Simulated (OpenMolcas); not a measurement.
# triplet C3H7Br at 5 levels

We compute a comparison of 5 runs (UB3LYP/6-31G*, U-revPBE/def2-SVP, UB3LYP/def2-SVP, UPBE/def2-SVP, USVWN5/def2-SVP) of triplet C3H7Br. 

The calculation is run with OpenMolcas 26.06.

### 1 The molecule

C3H7Br: 11 atoms, total charge 0, spin state triplet. As SMILES of the parent species, `CCCBr`. The shape is that of a PBE0-D4/def2-TZVP optimisation. This is one conformer, not always the lowest. That shape belongs to the parent species and isn't relaxed for this state.

Bond lengths: C1–C2 1.517 Å, C2–C3 1.510 Å, C3–Br4 1.953 Å, C1–H5 1.092 Å, C1–H6 1.092 Å, C1–H7 1.093 Å, C2–H8 1.094 Å, C2–H9 1.098 Å, C3–H10 1.089 Å, C3–H11 1.088 Å. Some angles: C1–C2–C3 114.2°, C2–C3–Br4 112.5°, C1–C2–H8 110.4°, C1–C2–H9 109.7°, C3–C2–H8 109.3°, C3–C2–H9 106.4°, C2–C1–H5 111.0°, C2–C1–H6 110.9°, C2–C1–H7 111.1°, C2–C3–H10 112.1°.

### 2 The energy at UB3LYP/6-31G(d) (Cartesian functions) (run 1)

Input file job.input:

```
* C3H7Br Kohn-Sham DFT
>>> EXPORT MOLCAS_PRINT=2
&gateway
baslib
$CurrDir
coord
11
angstrom
C       -0.555400       1.176300       0.174600
C       -0.232700      -0.258200       0.548300
C        0.751200      -0.933400      -0.376500
Br       0.042600      -1.165200      -2.181600
H       -1.020500       1.228900      -0.811600
H       -1.242800       1.621500       0.896400
H        0.349400       1.789900       0.151000
H       -1.148000      -0.854800       0.598800
H        0.212600      -0.288200       1.551000
H        1.664500      -0.352300      -0.499500
H        1.004600      -1.937400      -0.042700
basis
6-31Gs
group
NoSym
&seward
gridinput
Grid=UltraFine
End of Grid
&scf
uhf
spin
3
ksdft
B3LYP
thresholds
1e-10 1e-07 1e-07 1e-05
prorbitals
1 2
```

The basis set 6-31G* is read from a file made from the Basis Set Exchange's data (not shown).

Command:

```sh
$ export MOLCAS_MEM=1860
$ pymolcas job.input > job.log
```

The log of the run:

```text
--- Start Module: gateway ---
[...]
--- Stop Module: gateway /rc=_RC_ALL_IS_WELL_ ---
--- Start Module: seward ---
[...]
      Basis functions           94
--- Stop Module: seward /rc=_RC_ALL_IS_WELL_ ---
[...]
--- Start Module: scf ---
[...]
       Convergence after  26 Iterations
[...]
::    Total KS-DFT energy                           -2692.2102811307
[...]
      Total spin, S                                     1.0011276368
[...]
      Total electronic charge=   60.000000
      Total            charge=   -0.000000
[...]
      Dipole Moment (debye):
      Origin of the operator (angstrom)=    0.0224   -0.7454   -1.3622
                   X=  3.3958E-01               Y=  1.6351E-01               Z=  9.8468E-01           Total=  1.0543E+00
      Quadrupole Moment (debye*angstrom):
[...]
--- Stop Module: scf /rc=_RC_ALL_IS_WELL_ ---
[...]
```

Run time: 2.6 min. Hardware: 1 thread of Arm Neoverse N1, shared host; peak memory 0.52 GiB.

### 3 The energy at U-revPBE/def2-SVP (run 2)

Input file input.xyz:

```xyz
11

C     -0.555400     1.176300     0.174600
C     -0.232700    -0.258200     0.548300
C      0.751200    -0.933400    -0.376500
Br     0.042600    -1.165200    -2.181600
H     -1.020500     1.228900    -0.811600
H     -1.242800     1.621500     0.896400
H      0.349400     1.789900     0.151000
H     -1.148000    -0.854800     0.598800
H      0.212600    -0.288200     1.551000
H      1.664500    -0.352300    -0.499500
H      1.004600    -1.937400    -0.042700
```

Input file run.inp:

```
* C3H7Br Kohn-Sham DFT
>>> EXPORT MOLCAS_PRINT=2

&GATEWAY
 BASLIB=$CurrDir
 COORD=input.xyz
 BASIS=def2-SVP
 GROUP=NoSym

&SEWARD
 GRIDINPUT
 Grid=UltraFine
 End of Grid

&SCF
 UHF
 SPIN=3
 KSDFT=revPBE
 THRESHOLDS=1e-10 1e-07 1e-07 1e-05
 PRORBITALS=1 1
```

The basis set def2-SVP is read from a file made from the Basis Set Exchange's data (not shown).

Command:

```sh
$ export MOLCAS_MEM=1860
$ pymolcas run.inp > run.log
```

The log of the run:

```text
--- Start Module: gateway ---
[...]
--- Stop Module: gateway /rc=_RC_ALL_IS_WELL_ ---
--- Start Module: seward ---
[...]
      Basis functions          109
--- Stop Module: seward /rc=_RC_ALL_IS_WELL_ ---
[...]
--- Start Module: scf ---
[...]
       Convergence after  28 Iterations
[...]
::    Total KS-DFT energy                           -2691.8235597617
[...]
      Total spin, S                                     1.0008203005
[...]
      Total electronic charge=   60.000000
      Total            charge=   -0.000000
[...]
      Dipole Moment (debye):
      Origin of the operator (angstrom)=    0.0224   -0.7454   -1.3622
                   X=  1.1676E-01               Y=  1.2451E-01               Z=  4.4783E-01           Total=  4.7926E-01
      Quadrupole Moment (debye*angstrom):
[...]
--- Stop Module: scf /rc=_RC_ALL_IS_WELL_ ---
[...]
```

Run time: 3.5 min. Hardware: 1 thread of Arm Neoverse N1, shared host; peak memory 0.64 GiB.

Runs 3 to 4 aren't shown in full; the table further down has their settings and results.

### 4 The energy at USVWN5/def2-SVP (run 5)

Input file job.input:

```
&GATEWAY
  BasLib=$CurrDir
  BasisSet
  C.def2-SVP....
  C1 -0.555400 1.176300 0.174600 angstrom
  C2 -0.232700 -0.258200 0.548300 angstrom
  C3 0.751200 -0.933400 -0.376500 angstrom
  End of Basis
  BasisSet
  Br.def2-SVP....
  Br4 0.042600 -1.165200 -2.181600 angstrom
  End of Basis
  BasisSet
  H.def2-SVP....
  H5 -1.020500 1.228900 -0.811600 angstrom
  H6 -1.242800 1.621500 0.896400 angstrom
  H7 0.349400 1.789900 0.151000 angstrom
  H8 -1.148000 -0.854800 0.598800 angstrom
  H9 0.212600 -0.288200 1.551000 angstrom
  H10 1.664500 -0.352300 -0.499500 angstrom
  H11 1.004600 -1.937400 -0.042700 angstrom
  End of Basis

&SEWARD
  GridInput
  Grid=UltraFine
  End of Grid

&SCF
  UHF
  Spin=3
  KSDFT=SVWN5
  Thresholds=1e-10 1e-07 1e-07 1e-05
  PrOrbitals=0
```

The basis set def2-SVP is read from a file made from the Basis Set Exchange's data (not shown).

Command:

```sh
$ export MOLCAS_MEM=1860
$ pymolcas job.input > job.log
```

The log of the run:

```text
--- Start Module: gateway ---
[...]
--- Stop Module: gateway /rc=_RC_ALL_IS_WELL_ ---
--- Start Module: seward ---
[...]
      Basis functions          109
--- Stop Module: seward /rc=_RC_ALL_IS_WELL_ ---
[...]
--- Start Module: scf ---
[...]
       Convergence after  65 Iterations
[...]
::    Total KS-DFT energy                           -2687.3920371866
[...]
      Total spin, S                                     1.0004703349
[...]
      Total electronic charge=   60.000000
      Total            charge=   -0.000000
[...]
      Dipole Moment (debye):
      Origin of the operator (angstrom)=    0.0224   -0.7454   -1.3622
                   X=  4.6559E-01               Y=  4.0226E-02               Z=  5.7962E-01           Total=  7.4455E-01
      Quadrupole Moment (debye*angstrom):
[...]
--- Stop Module: scf /rc=_RC_ALL_IS_WELL_ ---
[...]
```

Wall time 4.5 min (1 thread of Arm Neoverse N1, shared host); peak memory 0.64 GiB.

### 5 The series

```tsv
run	level	Cartesian functions	energy (Eh)	dipole moment (D)	HOMO energy (eV)	⟨S²⟩	wall time
1	UB3LYP/6-31G* (Cartesian functions)	yes	-2692.210281	1.05	-1.90	2.003	2.6 min
2	U-revPBE/def2-SVP	no	-2691.823560	0.48	-0.86	2.002	3.5 min
3	UB3LYP/def2-SVP	no	-2692.108492	0.23	-1.81	2.003	3.5 min
4	UPBE/def2-SVP	no	-2691.521913	0.51	-0.88	2.002	3.5 min
5	USVWN5/def2-SVP	no	-2687.392037	0.74	-0.85	2.001	4.5 min
```

### 6 Summary of results

| quantity | value |
| --- | --- |
| run 5: total energy | -2687.39204 Eh |
| run 5: dipole moment | 0.74 D |
| run 5: HOMO energy (highest over α and β) | -0.85 eV |
| run 5: ⟨S²⟩ | 2.001 |

What this shows: The dipole moment (its size) runs from 0.23 D (UB3LYP/def2-SVP) to 1.05 D (UB3LYP/6-31G*). Totals of different functionals can't be ranked against each other. All runs together took 18 min, the longest 4.5 min.
